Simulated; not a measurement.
# CH5Cl2Ge with multiplicity 2: two geometries relaxed

Aim: relax the geometries before and after the reaction (atom abstraction by a radical), and see whether they are two minima and how far apart in energy. Meant to form: H2–C6; to break: Ge1–H2. The start is a guess near the saddle point, from which both ends are pulled out.

All numbers below are computed with an electronic-structure code (UKS PBE-D4/def2-SVP).

### 1 The starting structure

Bond lengths: Ge1–H2 1.800 Å, Ge1–Cl3 2.220 Å, Ge1–H4 1.549 Å, Ge1–Cl5 2.218 Å, C6–H7 1.110 Å, C6–H8 1.110 Å, C6–H9 1.110 Å. Angles: H2–Ge1–Cl3 109.5°, H2–Ge1–H4 109.5°, H2–Ge1–Cl5 109.5°, Cl3–Ge1–H4 109.5°, Cl3–Ge1–Cl5 109.5°, H4–Ge1–Cl5 109.5°, H7–C6–H8 109.4°, H7–C6–H9 109.4°, H8–C6–H9 109.4°.

As a file:

```xyz
9

Ge    0.0000    0.0000    0.0000
H     0.0000    0.0000    1.8000
Cl    2.0935    0.0000   -0.7393
H    -0.7300    1.2648   -0.5162
Cl   -1.0456   -1.8115   -0.7393
C     0.0000    0.0000    3.2100
H    -0.5653   -0.8805    3.5805
H     1.0452   -0.0494    3.5805
H    -0.4798    0.9298    3.5805
```

### 2 Pulling towards end A

Springs on the bonds that form and break draw the guess towards this end; the thresholds are loose.

File input.yaml:

```yaml
crystal:
  periodic: [false, false, false]
  atoms:
    - { symbol: Ge, position_ang: [0.0, 0.0, 0.0] }
    - { symbol: H, position_ang: [0.0, 0.0, 1.8] }
    - { symbol: Cl, position_ang: [2.0935, 0.0, -0.7393] }
    - { symbol: H, position_ang: [-0.73, 1.2648, -0.5162] }
    - { symbol: Cl, position_ang: [-1.0456, -1.8115, -0.7393] }
    - { symbol: C, position_ang: [0.0, 0.0, 3.21] }
    - { symbol: H, position_ang: [-0.5653, -0.8805, 3.5805] }
    - { symbol: H, position_ang: [1.0452, -0.0494, 3.5805] }
    - { symbol: H, position_ang: [-0.4798, 0.9298, 3.5805] }
magnetization:
  spin_polarized: true
  initial_magnetization: 1
basis:
  gaussian: { orbitals: def2-SVP }
hamiltonian:
  xc: pbe
  dispersion: d4
relax:
  f_tol: 0.15
  max_steps: 25
  restrain:
    - { distance: [1, 5], at: 2.31, k: 30.0 }
    - { distance: [0, 1], at: 1.55, k: 30.0 }
```

Launch:

```bash
$ dft run input.yaml --threads 4 --pin off --max-ram 5120MiB --backend cpu --events-out ev --progress --plain --runs-dir out
```

What it wrote, cut to the lines that bear on the results:

```text
Warning: RAYON_NUM_THREADS=4 ignored (pool sized by the plan → 4); use --threads N
[...]
Functional definition: PBE
[...]
1189 factors; their error is unknown
[...]
mean field -82646.14862608 eV, -3037.1899424370 hartree, gradient 7.9e-6 eV, S^2 0.752960; 0 other end points of the search recorded, 0 dependent functions left out
[...]
reference -82646.14866248 eV, -3037.1899437747 hartree; 39, 38 occupied and 68, 69 virtual orbitals, 1189 factors
relax step   1: F+E_penalty+E_count = -82646.33818327 eV  Δ(F+E_penalty+E_count) = +0.000e0 eV  max|allowed force component| = 2.614e0 eV/Å  E_restraint = 13.08750000 eV  max|allowed force component, restraints' pulls added| = 3.189e1 eV/Å  Δτ_max = 0.0000 Å  (32 SCF iters, accepted)
[...]
relax step   5: F+E_penalty+E_count = -82645.85916600 eV  Δ(F+E_penalty+E_count) = -4.496e-2 eV  max|allowed force component| = 4.646e-1 eV/Å  E_restraint = 0.00009618 eV  max|allowed force component, restraints' pulls added| = 4.274e-1 eV/Å  Δτ_max = 0.1973 Å  (30 SCF iters, accepted)
[...]
relax step   6: F+E_penalty+E_count = -82645.88819297 eV  Δ(F+E_penalty+E_count) = -2.903e-2 eV  max|allowed force component| = 1.275e-1 eV/Å  E_restraint = 0.00010326 eV  max|allowed force component, restraints' pulls added| = 4.665e-2 eV/Å  Δτ_max = 0.0914 Å  (28 SCF iters, accepted)
  distance H 1 - C 5 = 2.3089 Å
  distance Ge 0 - H 1 = 1.5524 Å
1189 factors; their error is unknown
[...]
mean field -82645.71591550 eV, -3037.1740406163 hartree, gradient 2.0e-5 eV, S^2 0.753453; 1 other end points of the search recorded, 0 dependent functions left out
[...]
reference -82645.71595312 eV, -3037.1740419988 hartree; 39, 38 occupied and 68, 69 virtual orbitals, 1189 factors
Total energy: -82645.88823059 eV, -3037.1803730791 hartree
Atom 0 at    -0.009773     0.017657    -0.145240 Å, force     0.003529    -0.005908    -0.118004 eV/Å
Atom 1 at     0.019525    -0.033519     1.406020 Å, force     0.000778    -0.001496     0.127484 eV/Å
Atom 2 at     2.038017    -0.005273    -0.877005 Å, force    -0.008736     0.000289     0.015220 eV/Å
Atom 3 at    -0.714650     1.239790    -0.781705 Å, force    -0.000917     0.001590     0.008907 eV/Å
Atom 4 at    -1.014914    -1.766377    -0.877622 Å, force     0.004033     0.007847     0.015319 eV/Å
Atom 5 at    -0.000348     0.000758     3.714576 Å, force     0.003714    -0.006847    -0.048718 eV/Å
Atom 6 at    -0.591292    -0.923032     3.765738 Å, force    -0.013226    -0.020996    -0.001695 eV/Å
Atom 7 at     1.095088    -0.050505     3.765664 Å, force     0.024686    -0.001121    -0.001957 eV/Å
Atom 8 at    -0.503653     0.973701     3.786274 Å, force    -0.013862     0.026642     0.003445 eV/Å
Dipole moment:    -0.160994     0.278936     0.366760 e Å
```

Wall time 12 s (4 threads of Arm Neoverse V1, shared host); peak memory 0.19 GiB.

Relaxation path:

| step | energy from step 1 (eV) | largest force component (eV/Å) |
| --- | --- | --- |
| 1 | 0.0000 | 2.6144 |
| 2 | 0.4267 | 0.9292 |
| 3 | 0.5371 | 1.3114 |
| 4 | 0.5240 | 0.9100 |
| 5 | 0.4790 | 0.4646 |
| 6 | 0.4500 | 0.1275 |

Step 1 is the start. Energies and forces in the table leave out the springs, which the log lists apart; the run stops on the force with the springs' pull added.

After: Bond lengths: Ge1–H2 1.552 Å, Ge1–Cl3 2.175 Å, Ge1–H4 1.548 Å, Ge1–Cl5 2.175 Å, C6–H7 1.098 Å, C6–H8 1.098 Å, C6–H9 1.098 Å. Angles: H2–Ge1–Cl3 108.5°, H2–Ge1–H4 116.5°, H2–Ge1–Cl5 108.6°, Cl3–Ge1–H4 107.4°, Cl3–Ge1–Cl5 108.3°, H4–Ge1–Cl5 107.4°, H7–C6–H8 119.7°, H7–C6–H9 119.7°, H8–C6–H9 119.7°.

### 3 End point A

It starts where the restrained run ended.

File input.yaml:

```yaml
crystal:
  periodic: [false, false, false]
  atoms:
    - { symbol: Ge, position_ang: [-0.009773, 0.017657, -0.14524] }
    - { symbol: H, position_ang: [0.019525, -0.033519, 1.40602] }
    - { symbol: Cl, position_ang: [2.038017, -0.005273, -0.877005] }
    - { symbol: H, position_ang: [-0.71465, 1.23979, -0.781705] }
    - { symbol: Cl, position_ang: [-1.014914, -1.766377, -0.877622] }
    - { symbol: C, position_ang: [-0.000348, 0.000758, 3.714576] }
    - { symbol: H, position_ang: [-0.591292, -0.923032, 3.765738] }
    - { symbol: H, position_ang: [1.095088, -0.050505, 3.765664] }
    - { symbol: H, position_ang: [-0.503653, 0.973701, 3.786274] }
magnetization:
  spin_polarized: true
  initial_magnetization: 1
basis:
  gaussian: { orbitals: def2-SVP }
hamiltonian:
  xc: pbe
  dispersion: d4
relax:
  f_tol: 0.03
  max_steps: 50
```

Launch:

```bash
$ dft run input.yaml --threads 4 --pin off --max-ram 5120MiB --backend cpu --events-out ev --progress --plain --runs-dir out
```

What it wrote, cut to the lines that bear on the results:

```text
Warning: RAYON_NUM_THREADS=4 ignored (pool sized by the plan → 4); use --threads N
[...]
Functional definition: PBE
[...]
1189 factors; their error is unknown
[...]
mean field -82645.71585415 eV, -3037.1740383617 hartree, gradient 3.1e-6 eV, S^2 0.753453; 0 other end points of the search recorded, 0 dependent functions left out
[...]
reference -82645.71589154 eV, -3037.1740397358 hartree; 39, 38 occupied and 68, 69 virtual orbitals, 1189 factors
relax step   1: F+E_penalty+E_count = -82645.88813161 eV  Δ(F+E_penalty+E_count) = +0.000e0 eV  max|allowed force component| = 1.275e-1 eV/Å  Δτ_max = 0.0000 Å  (32 SCF iters, accepted)
[...]
relax step   5: F+E_penalty+E_count = -82646.34376270 eV  Δ(F+E_penalty+E_count) = -3.632e-1 eV  max|allowed force component| = 2.131e0 eV/Å  Δτ_max = 0.1987 Å  (34 SCF iters, accepted)
[...]
Total energy: -82647.16511222 eV, -3037.2272976135 hartree
Atom 0 at    -0.049397     0.087072    -0.485184 Å, force     0.002026    -0.003519     0.003386 eV/Å
Atom 1 at    -0.027713     0.050801     2.452213 Å, force     0.000039    -0.000368    -0.007349 eV/Å
Atom 2 at     2.050669    -0.009213    -1.095819 Å, force    -0.002884     0.002411     0.000537 eV/Å
Atom 3 at    -0.712679     1.239094    -1.341535 Å, force     0.000978    -0.001705    -0.004615 eV/Å
Atom 4 at    -1.020924    -1.777382    -1.095406 Å, force    -0.000629     0.003729     0.000560 eV/Å
Atom 5 at     0.009911    -0.016995     3.557956 Å, force     0.003810    -0.009504     0.001694 eV/Å
Atom 6 at    -0.538620    -0.919237     3.885895 Å, force    -0.002497    -0.002337    -0.000259 eV/Å
Atom 7 at     1.064710    -0.084523     3.882327 Å, force     0.004418     0.000798     0.000257 eV/Å
Atom 8 at    -0.457957     0.883584     3.996254 Å, force    -0.005261     0.010495     0.005790 eV/Å
Dipole moment:    -0.153923     0.267381     0.169961 e Å
```

Wall time 32 s (4 threads of Arm Neoverse V1, shared host); peak memory 0.19 GiB.

Step by step:

| step | energy from step 1 (eV) | largest force component (eV/Å) |
| --- | --- | --- |
| 1 | 0.0000 | 0.1275 |
| 2 | -0.0082 | 0.2039 |
| 3 | -0.0148 | 0.2003 |
| 4 | -0.0924 | 0.9033 |
| 5 | -0.4556 | 2.1307 |
| 6 | -0.8569 | 2.7119 |
| 7 | -1.2126 | 0.8285 |
| 8 | -1.2496 | 0.4323 |
| 9 | -1.2658 | 0.5514 |
| 10 | -1.2753 | 0.0325 |
| 11 | -1.2759 | 0.0306 |
| 12 | -1.2763 | 0.0366 |
| 13 | -1.2766 | 0.0427 |
| 14 | -1.2767 | 0.0309 |
| 15 | -1.2768 | 0.0269 |
| 16 | -1.2769 | 0.0303 |
| 17 | -1.2769 | 0.0309 |
| 18 | -1.2769 | 0.0105 |

Step 1 is the start.

After: Bond lengths: Ge1–Cl3 2.189 Å, Ge1–H4 1.581 Å, Ge1–Cl5 2.189 Å, H2–C6 1.108 Å, C6–H7 1.106 Å, C6–H8 1.106 Å, C6–H9 1.105 Å. Angles: Cl3–Ge1–H4 106.5°, Cl3–Ge1–Cl5 108.1°, H4–Ge1–Cl5 106.5°, H2–C6–H7 109.2°, H2–C6–H8 109.2°, H2–C6–H9 109.3°, H7–C6–H8 109.7°, H7–C6–H9 109.7°, H8–C6–H9 109.7°.

Pairs that crossed the distance rule for bonds on the way: came closer H2–C6; moved apart Ge1–H2.

(Part 1 of 2 ends here.)
